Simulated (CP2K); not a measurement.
# PM6 run of C2H9AlOSi (SMILES [AlH2][O]CC[SiH3]), part 2 of 2

CP2K 2026.2. Earlier steps stand in the parts before.

## 3. The doublet anion at the same level

Contents of calc.inp:

```
&GLOBAL
  PROJECT calc
  RUN_TYPE ENERGY_FORCE
  PRINT_LEVEL MEDIUM
&END GLOBAL

&FORCE_EVAL
  METHOD Quickstep
  &DFT
    CHARGE -1
    MULTIPLICITY 2
    UKS T
    &QS
      METHOD PM6
      EPS_DEFAULT 1.0E-10
      &SE
        &COULOMB
          CUTOFF [angstrom] 50
          RC_RANGE [angstrom] 0
        &END COULOMB
        &EXCHANGE
          CUTOFF [angstrom] 50
          RC_RANGE [angstrom] 0
        &END EXCHANGE
      &END SE
    &END QS
    &POISSON
      PERIODIC NONE
      POISSON_SOLVER ANALYTIC
    &END POISSON
    &SCF
      SCF_GUESS ATOMIC
      EPS_SCF 1.0E-07
      MAX_SCF 100
      ADDED_MOS 4
      &DIAGONALIZATION
        ALGORITHM STANDARD
      &END DIAGONALIZATION
      &MIXING
        METHOD DIRECT_P_MIXING
        ALPHA 0.4
      &END MIXING
    &END SCF
    &PRINT
      &MOMENTS
        PERIODIC F
        REFERENCE COM
        MAX_MOMENT 1
      &END MOMENTS
      &MO ON
        ENERGIES T
        OCCUPATION_NUMBERS T
        NDIGITS 6
        &EACH
          QS_SCF 0
        &END EACH
        ADD_LAST NUMERIC
      &END MO
      &HIRSHFELD OFF
      &END HIRSHFELD
    &END PRINT
  &END DFT
  &SUBSYS
    &CELL
      ABC [angstrom] 14 17 13.3
      PERIODIC NONE
    &END CELL
    &COORD
      Al     5.742190    11.386665     6.431100
      O      6.813880    10.168535     6.668090
      C      7.638560     9.048305     6.851810
      C      6.856140     7.756125     6.679880
      Si     7.923960     6.204125     6.925700
      H      4.982400    11.975045     7.626670
      H      5.521250    11.942135     5.019070
      H      8.455570     9.093185     6.122950
      H      8.071600     9.095035     7.857320
      H      6.409910     7.756745     5.682890
      H      6.026180     7.762325     7.390030
      H      7.078900     5.024955     6.729610
      H      8.478670     6.198315     8.280930
      H      9.017600     6.199405     5.951840
    &END COORD
  &END SUBSYS
  &PRINT
    &FORCES ON
    &END FORCES
  &END PRINT
&END FORCE_EVAL
```

Launch:

```
OMP_NUM_THREADS=1 cp2k.psmp -i calc.inp > calc.out 2>&1
```

Output:

```text
CP2K| version string:                                       CP2K version 2026.2
 CP2K| Input file name                                                  calc.inp

 GLOBAL| Basis set file name                                           BASIS_SET
 GLOBAL| Potential file name                                           POTENTIAL
 GLOBAL| Coordinate file name                                      __STD_INPUT__
 GLOBAL| Method name                                                        CP2K
 GLOBAL| Project name                                                       calc
 GLOBAL| Run type                                                   ENERGY_FORCE
 GLOBAL| FFT library                                                       FFTW3
 GLOBAL| Diagonalization library                                       ScaLAPACK
 GLOBAL| Global print level                                               MEDIUM
 GLOBAL| Total number of message passing processes                             1
 GLOBAL| Number of threads for this process                                    1
 GLOBAL| CPU model name                          Intel(R) Xeon(R) Platinum 8488C

 CELL| Volume [angstrom^3]:                                          3165.400000
 CELL| Vector a [angstrom]:      14.000     0.000     0.000   |a| =    14.000000
 CELL| Vector b [angstrom]:       0.000    17.000     0.000   |b| =    17.000000
 CELL| Vector c [angstrom]:       0.000     0.000    13.300   |c| =    13.300000
 CELL| Angle (b,c), alpha [degree]:                                    90.000000
 CELL| Angle (a,c), beta  [degree]:                                    90.000000
 CELL| Angle (a,b), gamma [degree]:                                    90.000000
 CELL| Numerically orthorhombic:                                             YES
 CELL| Periodicity                                                          NONE

 GENERATE|  Preliminary Number of Bonds generated:                             0
 GENERATE|  Achieved consistency in connectivity generation.

                                   2008 - 2015

 SEMIEMPIRICAL|                             Coulomb Integral cutoff/taper values
 SEMIEMPIRICAL| Cutoff [a.u.]                                             94.486
 SEMIEMPIRICAL| Taper  [a.u.]                                             94.486
 SEMIEMPIRICAL| Range  [a.u.]                                              0.000

 SEMIEMPIRICAL|                            Exchange Integral cutoff/taper values
 SEMIEMPIRICAL| Cutoff [a.u.]                                             94.486
 SEMIEMPIRICAL| Taper  [a.u.]                                             94.486
 SEMIEMPIRICAL| Range  [a.u.]                                              0.000

 ATOMIC KIND INFORMATION

  1. Atomic kind: Al                                    Number of atoms:       1

     Orbital Basis Set                                          Aluminium_STO-6G

       Number of orbital shell sets:                                           3
       Number of orbital shells:                                               3
       Number of primitive Cartesian functions:                               18
       Number of Cartesian basis functions:                                   10
       Number of spherical basis functions:                                    9
       Norm type:                                                              2

     AE Potential information for                                      Aluminium
       Gaussian exponent of the core charge distribution:               1.436369
       Electronic configuration (s p d ...):                       2   1   0   0

  2. Atomic kind: O                                     Number of atoms:       1

     Orbital Basis Set                                             Oxygen_STO-6G

       Number of orbital shell sets:                                           2
       Number of orbital shells:                                               2
       Number of primitive Cartesian functions:                               12
       Number of Cartesian basis functions:                                    4
       Number of spherical basis functions:                                    4
       Norm type:                                                              2

     AE Potential information for                                         Oxygen
       Gaussian exponent of the core charge distribution:               3.753049
       Electronic configuration (s p d ...):                       2   4   0   0

  3. Atomic kind: C                                     Number of atoms:       2

     Orbital Basis Set                                             Carbon_STO-6G

       Number of orbital shell sets:                                           2
       Number of orbital shells:                                               2
       Number of primitive Cartesian functions:                               12
       Number of Cartesian basis functions:                                    4
       Number of spherical basis functions:                                    4
       Norm type:                                                              2

     AE Potential information for                                         Carbon
       Gaussian exponent of the core charge distribution:               3.373250
       Electronic configuration (s p d ...):                       2   2   0   0

  4. Atomic kind: Si                                    Number of atoms:       1

     Orbital Basis Set                                            Silicon_STO-6G

[... 100 lines left out ...]
  Step     Update method      Time    Convergence         Total energy    Change
[... 52 lines left out ...]
  *** SCF run converged in    50 steps ***

  Core-core repulsion energy [eV]:                           2020.71433295296424
  Core Hamiltonian energy [eV]:                             -1278.22037478501898
  Two-electron integral energy [eV]:                        -3046.29866034996621
  Electronic energy [eV]:                                   -2801.36970496000185

  Total energy [eV]:                                         -780.65537200703784

  Atomic reference energy [eV]:                               781.12845203208667
  Heat of formation [kcal/mol]:                                10.90948541031243

 MO| ALPHA EIGENVALUES AND OCCUPATION NUMBERS
 MO|
 MO|  Index      Eigenvalue [a.u.]        Eigenvalue [eV]             Occupation
 MO|      1              -0.907067             -24.682551               1.000000
 MO|      2              -0.797576             -21.703152               1.000000
 MO|      3              -0.655799             -17.845209               1.000000
[... 16 lines of this table left out ...]
 MO|     20               0.224182               6.100300               0.000000
 MO| Sum:                                                              16.000000
 MO| E(Fermi):           -0.003640 a.u.         -0.099047 eV
 MO| Band gap:            0.167140 a.u.          4.548123 eV

 MO| BETA EIGENVALUES AND OCCUPATION NUMBERS
 MO|
 MO|  Index      Eigenvalue [a.u.]        Eigenvalue [eV]             Occupation
 MO|      1              -0.906227             -24.659688               1.000000
 MO|      2              -0.796087             -21.662629               1.000000
 MO|      3              -0.653303             -17.777285               1.000000
[... 15 lines of this table left out ...]
 MO|     19               0.229126               6.234827               0.000000
 MO| Sum:                                                              15.000000
 MO| E(Fermi):           -0.215900 a.u.         -5.874935 eV
 MO| Band gap:            0.379396 a.u.         10.323904 eV

 POPULATION ANALYSIS

 # Atom  Element  Kind  Atomic population (alpha,beta)   Net charge  Spin moment
      1     Al       1           1.238450     1.237720     0.523831     0.000730
      2     O        2           3.373350     3.371213    -0.744563     0.002137
      3     C        3           1.866256     1.867808     0.265937    -0.001552
[... 10 lines of this table left out ...]
     14     H        5           0.466664     0.492384     0.040953    -0.025720
 # Total charge and spin        16.000000    15.000000    -1.000000

 SE_DIPOLE| Dipole type                                             non-periodic
 SE_DIPOLE| Moment [a.u.]           1.60239424      -4.14241323       0.36852030
 SE_DIPOLE| Moment [Debye]          4.07287952     -10.52896320       0.93668508
 SE_DIPOLE| Derivative [a.u.]       0.00000000       0.00000000       0.00000000

 ENERGY| Total FORCE_EVAL ( QS ) energy [hartree]            -28.688558293184620

 FORCES| Atomic forces [hartree/bohr]
 FORCES|   Atom     x               y               z               |f|
 FORCES|      1 -1.35700848E-02  7.28581138E-03 -2.73697308E-03   1.56435696E-02
 FORCES|      2  2.68692090E-02 -1.56528029E-02  5.88572454E-03   3.16481656E-02
 FORCES|      3 -1.00036491E-03 -2.91114729E-02 -1.51942116E-04   2.91290520E-02
[... 11 lines of this table left out ...]
 FORCES| Sum    -8.74300632E-16 -6.52256027E-16  1.94289029E-16
 FORCES| Total atomic force                                       1.10796559E-15

 MEMORY| Estimated peak process memory [MiB]                                 188

 -------------------------------------------------------------------------------
 ----                             MULTIGRID INFO                            ----
 -------------------------------------------------------------------------------
 total grid count     :          4422              cutoff [a.u.]            1.00

 -------------------------------------------------------------------------------
 -                                                                             -
 -                                T I M I N G                                  -
 -                                                                             -
 -------------------------------------------------------------------------------
 SUBROUTINE                       CALLS  ASD         SELF TIME        TOTAL TIME
                                MAXIMUM       AVERAGE  MAXIMUM  AVERAGE  MAXIMUM
 CP2K                                 1  1.0    0.005    0.005    0.248    0.248
 qs_forces                            1  2.0    0.000    0.000    0.236    0.236
 qs_energies                          1  3.0    0.000    0.000    0.225    0.225
 scf_env_do_scf                       1  4.0    0.000    0.000    0.221    0.221
 scf_env_do_scf_inner_loop           50  5.0    0.004    0.004    0.221    0.221
 qs_scf_new_mos                      50  6.0    0.001    0.001    0.158    0.158
 calculate_dm_sparse                100  7.0    0.001    0.001    0.082    0.082
 cp_dbcsr_plus_fm_fm_t              100  8.0    0.001    0.001    0.081    0.081
 dbcsr_multiply_generic             100  9.0    0.003    0.003    0.061    0.061
 rebuild_ks_matrix                   51  6.9    0.000    0.000    0.057    0.057
 build_se_fock_matrix                51  7.9    0.001    0.001    0.057    0.057
 qs_ks_update_qs_env                 50  6.0    0.000    0.000    0.052    0.052
 build_fock_matrix_coulomb           51  8.9    0.015    0.015    0.038    0.038
 eigensolver_simple                 100  7.0    0.002    0.002    0.035    0.035
 make_m2s                           200 10.0    0.002    0.002    0.032    0.032
 -------------------------------------------------------------------------------

 -------------------------------------------------------------------------------
```

Wall time 1.2 s (1 thread of Intel Xeon Platinum 8488C (Sapphire Rapids), shared host); peak memory 0.19 GiB.

## 4. Results

The summary covers parts 1 to 2.

Level: PM6.

| quantity | value |
| --- | --- |
| singlet C2H9AlOSi: total energy | -28.69361 Eh |
| singlet C2H9AlOSi: dipole moment | 0.97 D |
| singlet C2H9AlOSi: heat of formation at this unrelaxed shape | 7.7 kcal/mol |
| singlet C2H9AlOSi: largest force on an atom | 3.423 eV/Å |
| doublet anion: total energy | -28.68856 Eh |
| doublet anion: HOMO energy (highest over α and β) | -0.10 eV |
| doublet anion: LUMO energy (lowest over α and β) | 4.45 eV |
| doublet anion: heat of formation at this unrelaxed shape | 10.9 kcal/mol |
| doublet anion: largest force on an atom | 1.627 eV/Å |
| vertical electron affinity (to the doublet anion) | -0.137 eV |

What this shows: The anion lies 0.14 eV (13.3 kJ/mol) above the neutral: the electron isn't bound at this level. The largest force (singlet C2H9AlOSi) is 3.42 eV/Å: the shape isn't a stationary point for this species at this level.
